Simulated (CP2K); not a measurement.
**ZrO2 (zirconia) at GFN2-xTB**

What is the energy change on altering one bond length of ZrO2 (zirconia) at GFN2-xTB? 

Program for the calculation: CP2K 2026.2.

7 further runs of the same task are left out: 2 that didn't finish, 5 set aside as unsound or not needed.

## 1. The structure to begin with

ZrO2 has 3 atoms, charge 0, and is taken as a singlet. SMILES: `[O]=[Zr]=[O]`. The shape is that of a PBE0-D4/def2-TZVP optimisation.

Bond lengths: O1–Zr2 1.761 Å, Zr2–O3 1.761 Å. Angles: O1–Zr2–O3 107.9°.

## 2. A single-point energy at GFN2-xTB

File job.inp:

```
&GLOBAL
 PROJECT_NAME job
 RUN_TYPE ENERGY
 PRINT_LEVEL MEDIUM
&END GLOBAL

&FORCE_EVAL
 METHOD QS
 &DFT
  &QS
   METHOD XTB
   EPS_DEFAULT 1.0E-10
   &XTB
    GFN_TYPE TBLITE
    &TBLITE
     METHOD GFN2
    &END TBLITE
    CHECK_ATOMIC_CHARGES F
   &END XTB
  &END QS
  ! no periodic images
  &POISSON
   PERIODIC NONE
   POISSON_SOLVER ANALYTIC
  &END POISSON
  ! self-consistent field
  &SCF
   SCF_GUESS ATOMIC
   EPS_SCF 1.0E-06
   MAX_SCF 150
   ADDED_MOS 4
   &DIAGONALIZATION
    ALGORITHM STANDARD
   &END DIAGONALIZATION
   &MIXING
    METHOD DIRECT_P_MIXING
    ALPHA 0.4
   &END MIXING
  &END SCF
  ! extra output
  &PRINT
   &MOMENTS
    PERIODIC F
    REFERENCE COM
    MAX_MOMENT 1
   &END MOMENTS
   &MO ON
    ENERGIES T
    OCCUPATION_NUMBERS T
    NDIGITS 6
    &EACH
     QS_SCF 0
    &END EACH
    ADD_LAST NUMERIC
   &END MO
   &HIRSHFELD OFF
   &END HIRSHFELD
  &END PRINT
 &END DFT
 ! atoms, cell and kinds
 &SUBSYS
  &CELL
   ABC 17.7 18 17.1
   PERIODIC NONE
  &END CELL
  &COORD
   O      9.678750    10.011650     9.114250
   Zr     9.372750     8.277450     9.077650
   O      8.021250     7.988350     7.985750
  &END COORD
 &END SUBSYS
&END FORCE_EVAL
```

Run with:

```console
$ OMP_NUM_THREADS=1 cp2k.psmp job.inp > job.out
```

What it wrote:

```text
CP2K| version string:                                       CP2K version 2026.2
[...]
 GLOBAL| Method name                                                        CP2K
[...]
 GLOBAL| Run type                                                         ENERGY
[...]
                             - Atoms:                                          3
[...]
                             - Spherical basis functions:                     17
[...]
 Number of electrons:                                                         16
[...]
  *** SCF run converged in    27 steps ***
[...]
  Fermi energy:                                                -0.39328957313946
[...]
 TB_DIPOLE| Moment [Debye]          2.04402431      -2.82526930       2.06318392
 TB_DIPOLE| Derivative [a.u.]       0.00000000       0.00000000       0.00000000
[...]
 ENERGY| Total FORCE_EVAL ( QS ) energy [hartree]             -9.556459384630255
[...]
```

Run time: 0.24 s. Hardware: 1 thread of Arm Neoverse V2, shared host.

## 3. The distorted shape, same level

File mol.inp:

```
&GLOBAL
  PROJECT_NAME mol
  RUN_TYPE ENERGY
  PRINT_LEVEL MEDIUM
&END GLOBAL

&FORCE_EVAL
  METHOD Quickstep
  &DFT
    &QS
      METHOD XTB
      EPS_DEFAULT 1.0E-10
      &XTB
        GFN_TYPE TBLITE
        &TBLITE
          METHOD GFN2
        &END TBLITE
        CHECK_ATOMIC_CHARGES F
      &END XTB
    &END QS
    &POISSON
      PERIODIC NONE
      POISSON_SOLVER ANALYTIC
    &END POISSON
    &SCF
      SCF_GUESS ATOMIC
      EPS_SCF 1.0E-06
      MAX_SCF 150
      ADDED_MOS 4
      &DIAGONALIZATION
        ALGORITHM STANDARD
      &END DIAGONALIZATION
      &MIXING
        METHOD DIRECT_P_MIXING
        ALPHA 0.4
      &END MIXING
    &END SCF
    &PRINT
      &MOMENTS
        PERIODIC F
        REFERENCE COM
        MAX_MOMENT 1
      &END MOMENTS
      &MO ON
        ENERGIES T
        OCCUPATION_NUMBERS T
        NDIGITS 6
        &EACH
          QS_SCF 0
        &END EACH
        ADD_LAST NUMERIC
      &END MO
      &HIRSHFELD OFF
      &END HIRSHFELD
    &END PRINT
  &END DFT
  &SUBSYS
    &CELL
      ABC 17.7 18.3 17.1
      PERIODIC NONE
    &END CELL
    &COORD
      O      9.701702    10.291727     9.116996
      Zr     9.349798     8.297373     9.074904
      O      7.998298     8.008273     7.983005
    &END COORD
  &END SUBSYS
&END FORCE_EVAL
```

Run with:

```console
$ OMP_NUM_THREADS=1 cp2k.psmp -i mol.inp -o mol.out
```

What it wrote:

```text
CP2K| version string:                                       CP2K version 2026.2
[...]
 GLOBAL| Method name                                                        CP2K
[...]
 GLOBAL| Run type                                                         ENERGY
[...]
                             - Atoms:                                          3
[...]
                             - Spherical basis functions:                     17
[...]
 Number of electrons:                                                         16
[...]
  *** SCF run converged in    33 steps ***
[...]
  Fermi energy:                                                -0.40063396399513
[...]
 TB_DIPOLE| Moment [Debye]          1.87188991      -3.20846654       1.96782683
 TB_DIPOLE| Derivative [a.u.]       0.00000000       0.00000000       0.00000000
[...]
 ENERGY| Total FORCE_EVAL ( QS ) energy [hartree]             -9.520839775131973
[...]
```

Run time: 0.24 s. Hardware: 1 thread of Arm Neoverse V2, shared host.

## 4. What came out

At GFN2-xTB:

```
                                                          quantity        value
                                         first shape: total energy  -9.55646 Eh
            first shape: dipole moment (from atomic charges alone)       4.05 D
                                          first shape: HOMO energy    -11.85 eV
                                          first shape: LUMO energy     -9.81 eV
                                        first shape: HOMO–LUMO gap      2.04 eV
                                     distorted shape: total energy  -9.52084 Eh
        distorted shape: dipole moment (from atomic charges alone)       4.20 D
                                      distorted shape: HOMO energy    -11.79 eV
                                      distorted shape: LUMO energy    -10.03 eV
                                    distorted shape: HOMO–LUMO gap      1.77 eV
energy change with the O1–Zr2 bond stretched from 1.761 to 2.026 Å     0.969 eV
```

What this shows: With the O1–Zr2 bond stretched from 1.761 to 2.026 Å the energy rises by 0.97 eV (22.4 kcal/mol). The first shape isn't relaxed at this level, so the change isn't measured from a minimum. The dipole (first shape) comes from point charges on the atoms alone, without atomic dipoles, so it is partial. The dipole (distorted shape) comes from point charges on the atoms alone, without atomic dipoles, so it is partial.
